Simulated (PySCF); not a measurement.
# CuI: NMR shieldings, spin-spin couplings, relativistic core levels, part 2 of 2

PySCF 2.14.0. Atoms count from 0. Earlier steps stand in the parts before.

### Step 8. NMR shieldings: PBE0/pcJ-1 Cu:dyall-v2z I:dyall-v2z, spin-free

What the job is given:

```
{"job": {"kind": "hnmr", "xc": "PBE0", "basis": {"default": "pcJ-1", "Cu": "dyall-v2z", "I": "dyall-v2z"}, "rel": "sf"}, "charge": 0, "multiplicity": 1}
Cu     1.050901    -0.376436     0.406700
I     -1.048097     0.377701    -0.420852
```

Method: PBE0/pcJ-1 Cu:dyall-v2z I:dyall-v2z GIAO NMR shielding, spin-free X2C, Gaussian nuclei, gas phase.

Output:

```text
spin-free SCF
coarse grid: 15472 points
cycle   1  E = -8769.1581044776  dE =  4.770e-01  |g| = 3.057e+00  |ddm| = 1.561e+00
cycle   2  E = -8765.7525539269  dE =  3.406e+00  |g| = 6.970e+00  |ddm| = 3.916e+00
cycle   3  E = -8769.8387051302  dE = -4.086e+00  |g| = 1.153e+00  |ddm| = 3.425e+00
cycle   4  E = -8769.8530716441  dE = -1.437e-02  |g| = 6.115e-01  |ddm| = 1.169e+00
cycle   5  E = -8769.9541786028  dE = -1.011e-01  |g| = 4.951e-02  |ddm| = 7.457e-01
cycle   6  E = -8769.9544324139  dE = -2.538e-04  |g| = 2.280e-02  |ddm| = 5.327e-02
cycle   7  E = -8769.9545667458  dE = -1.343e-04  |g| = 2.878e-03  |ddm| = 2.490e-02
cycle   8  E = -8769.9545766412  dE = -9.895e-06  |g| = 4.373e-03  |ddm| = 9.490e-03
cycle   9  E = -8769.9545794120  dE = -2.771e-06  |g| = 1.574e-03  |ddm| = 4.067e-03
final grid: 27088 points
cycle  10  E = -8769.9554145169  dE = -3.802e-06  |g| = 4.863e-03  |ddm| = 2.151e-03
cycle  11  E = -8769.9554104045  dE =  4.112e-06  |g| = 8.904e-03  |ddm| = 3.061e-03
cycle  12  E = -8769.9554151332  dE = -4.729e-06  |g| = 1.715e-03  |ddm| = 2.476e-03
cycle  13  E = -8769.9554153233  dE = -1.902e-07  |g| = 4.302e-04  |ddm| = 1.015e-03
cycle  14  E = -8769.9554153641  dE = -4.081e-08  |g| = 5.419e-05  |ddm| = 4.577e-04
cycle  15  E = -8769.9554153648  dE = -6.785e-10  |g| = 2.182e-05  |ddm| = 5.585e-05
converged SCF energy = -8769.9554153648
check of the scalar solution
cycle   1  E = -8769.9554153648  dE = -8.770e+03  |FDS-SDF| = 2.182e-05
cycle   2  E = -8769.9554153649  dE = -9.823e-11  |FDS-SDF| = 3.448e-05
converged, E = -8769.9554153649

Field gradients (au) and densities at the nuclei (bohr^-3)
atom        Vxx        Vyy        Vzz        centre      nuclear mean
  0 Cu    -0.2155    -0.2159     0.4314      20530.417      20517.208
  1 I     -3.2951    -3.2971     6.5923     245861.956     238055.894
without picture change
  1 I                            7.1683                    537987.678

Core orbital energies (eV)
atom   shell        mean    spread
  0 Cu 1s        -8894.744   0.000
  0 Cu 2s        -1080.657   0.000
  0 Cu 3s         -122.156   0.000
  0 Cu 2p         -931.791   0.030
  0 Cu 3p          -78.062   0.207
  1 I  1s       -33019.698   0.000
  1 I  2s        -5125.630   0.000
  1 I  3s        -1044.326   0.000
  1 I  4s         -186.680   0.000
  1 I  5s          -18.370   0.000
  1 I  2p        -4602.176   0.029
  1 I  3p         -873.187   0.081
  1 I  4p         -132.300   0.217
  1 I  3d         -615.262   0.078
  1 I  4d          -51.995   0.273

Shielding tensors (ppm)
atom      isotropic    diamagn.    paramagn.     s11        s22        s33       span
  0 Cu     1804.44     2412.69     -608.26    1485.56    1485.60    2442.15     956.59
  1 I      5307.92     5559.82     -251.90    5101.85    5101.88    5720.04     618.19
```

Wall time 23 s (1 thread of Arm Neoverse V2, shared host); peak memory 0.9 GiB.

### Step 9. Spin-spin couplings: PBE0/pcJ-1 Cu:dyall-v2z I:dyall-v2z, spin-free

What the job is given:

```
{"job": {"kind": "hj", "xc": "PBE0", "basis": {"default": "pcJ-1", "Cu": "dyall-v2z", "I": "dyall-v2z"}, "rel": "sf", "atoms": [1]}, "charge": 0, "multiplicity": 1}
Cu     1.050901    -0.376436     0.406700
I     -1.048097     0.377701    -0.420852
```

Level: PBE0/pcJ-1 Cu:dyall-v2z I:dyall-v2z indirect spin-spin coupling, X2C without spin-orbit coupling, Gaussian nuclei, gas phase.

Output:

```text
spin-free SCF
coarse grid: 15472 points
cycle   1  E = -8769.1581044776  dE =  4.770e-01  |g| = 3.057e+00  |ddm| = 1.561e+00
cycle   2  E = -8765.7525539269  dE =  3.406e+00  |g| = 6.970e+00  |ddm| = 3.916e+00
cycle   3  E = -8769.8387051302  dE = -4.086e+00  |g| = 1.153e+00  |ddm| = 3.425e+00
cycle   4  E = -8769.8530716441  dE = -1.437e-02  |g| = 6.115e-01  |ddm| = 1.169e+00
cycle   5  E = -8769.9541786028  dE = -1.011e-01  |g| = 4.951e-02  |ddm| = 7.457e-01
cycle   6  E = -8769.9544324139  dE = -2.538e-04  |g| = 2.280e-02  |ddm| = 5.327e-02
cycle   7  E = -8769.9545667458  dE = -1.343e-04  |g| = 2.878e-03  |ddm| = 2.490e-02
cycle   8  E = -8769.9545766412  dE = -9.895e-06  |g| = 4.373e-03  |ddm| = 9.490e-03
cycle   9  E = -8769.9545794120  dE = -2.771e-06  |g| = 1.574e-03  |ddm| = 4.067e-03
final grid: 27088 points
cycle  10  E = -8769.9554145169  dE = -3.802e-06  |g| = 4.863e-03  |ddm| = 2.151e-03
cycle  11  E = -8769.9554104045  dE =  4.112e-06  |g| = 8.904e-03  |ddm| = 3.061e-03
cycle  12  E = -8769.9554151332  dE = -4.729e-06  |g| = 1.715e-03  |ddm| = 2.476e-03
cycle  13  E = -8769.9554153233  dE = -1.902e-07  |g| = 4.302e-04  |ddm| = 1.015e-03
cycle  14  E = -8769.9554153641  dE = -4.081e-08  |g| = 5.419e-05  |ddm| = 4.577e-04
cycle  15  E = -8769.9554153648  dE = -6.785e-10  |g| = 2.182e-05  |ddm| = 5.585e-05
converged SCF energy = -8769.9554153648
two-component SCF
cycle   1  E = -8769.9554153660  dE = -8.770e+03  |FDS-SDF| = 2.182e-05
cycle   2  E = -8769.9554153660  dE = -8.913e-11  |FDS-SDF| = 3.448e-05
converged, E = -8769.9554153660

Indirect spin-spin couplings
  i        j     bonds      J/Hz   K/1e19 T2/J   anisotropy/Hz
  1 127I    0  63Cu   1    -1073.82    -1671.99      4390.4
```

Run time: 61 s. Hardware: 1 thread of Arm Neoverse V2, shared host; peak memory 0.68 GiB.

### Step 10. Shieldings side by side

| run | I1 | Cu0 | time |
| --- | --- | --- | --- |
| step 3, PBE0/pcJ-1 Cu:dyall-v2z I:dyall-v2z, spin–orbit | 6491.3 | 2140.4 | 90 s |
| step 6, PBE0/pcJ-1 Cu:dyall-v2z I:dyall-v2z, non-relativistic | 5230.7 | 1862.5 | 21 s |
| step 8, PBE0/pcJ-1 Cu:dyall-v2z I:dyall-v2z, spin-free | 5307.9 | 1804.4 | 23 s |

### Step 11. Summary of results

What follows sums up all 2 parts.

| quantity | value |
| --- | --- |
| point group | C∞v |
| rotational constants (main isotopes) | 2.12, 2.12 GHz |
| energy from spin-orbit coupling (step 3, PBE0/pcJ-1 Cu:dyall-v2z I:dyall-v2z, spin–orbit) | -1.2576 Eh |
| shieldings (step 3, PBE0/pcJ-1 Cu:dyall-v2z I:dyall-v2z, spin–orbit) | Cu0 2140.4, I1 6491.3 ppm |
| energy from spin-orbit coupling (step 4, PBE0/pcJ-1 Cu:dyall-v2z I:dyall-v2z, spin–orbit) | -1.2576 Eh |
| largest reduced coupling (step 4, PBE0/pcJ-1 Cu:dyall-v2z I:dyall-v2z, spin–orbit) | I1–Cu0: J = -224.2 Hz, K = -349·10¹⁹ T²/J |
| I1 3d5/2 binding energy (step 5, PBE0/pcJ-1 Cu:dyall-v2z I:dyall-v2z, spin–orbit) | 622.7 eV, 3d3/2 634.5 eV |
| I1 4d5/2 binding energy (step 5, PBE0/pcJ-1 Cu:dyall-v2z I:dyall-v2z, spin–orbit) | 55.2 eV, 4d3/2 57.0 eV |
| energy from spin-orbit coupling (step 5, PBE0/pcJ-1 Cu:dyall-v2z I:dyall-v2z, spin–orbit) | -1.2576 Eh |
| shieldings (step 6, PBE0/pcJ-1 Cu:dyall-v2z I:dyall-v2z, non-relativistic) | Cu0 1862.5, I1 5230.7 ppm |
| largest reduced coupling (step 7, PBE0/pcJ-1 Cu:dyall-v2z I:dyall-v2z, non-relativistic) | I1–Cu0: J = -161.0 Hz, K = -251·10¹⁹ T²/J |
| shieldings (step 8, PBE0/pcJ-1 Cu:dyall-v2z I:dyall-v2z, spin-free) | Cu0 1804.4, I1 5307.9 ppm |
| largest reduced coupling (step 9, PBE0/pcJ-1 Cu:dyall-v2z I:dyall-v2z, spin-free) | I1–Cu0: J = -1073.8 Hz, K = -1672·10¹⁹ T²/J |

In words: With PBE0/def2-SVP, its start was all but relaxed already: 3 steps gained 0.7 meV. In step 3, Cu0 has the widest tensor, 421 ppm. Couplings to heavy atoms from non-relativistic runs lack large relativistic terms. I1 moves most between the runs, by 1261 ppm; the labels say what changes from run to run.
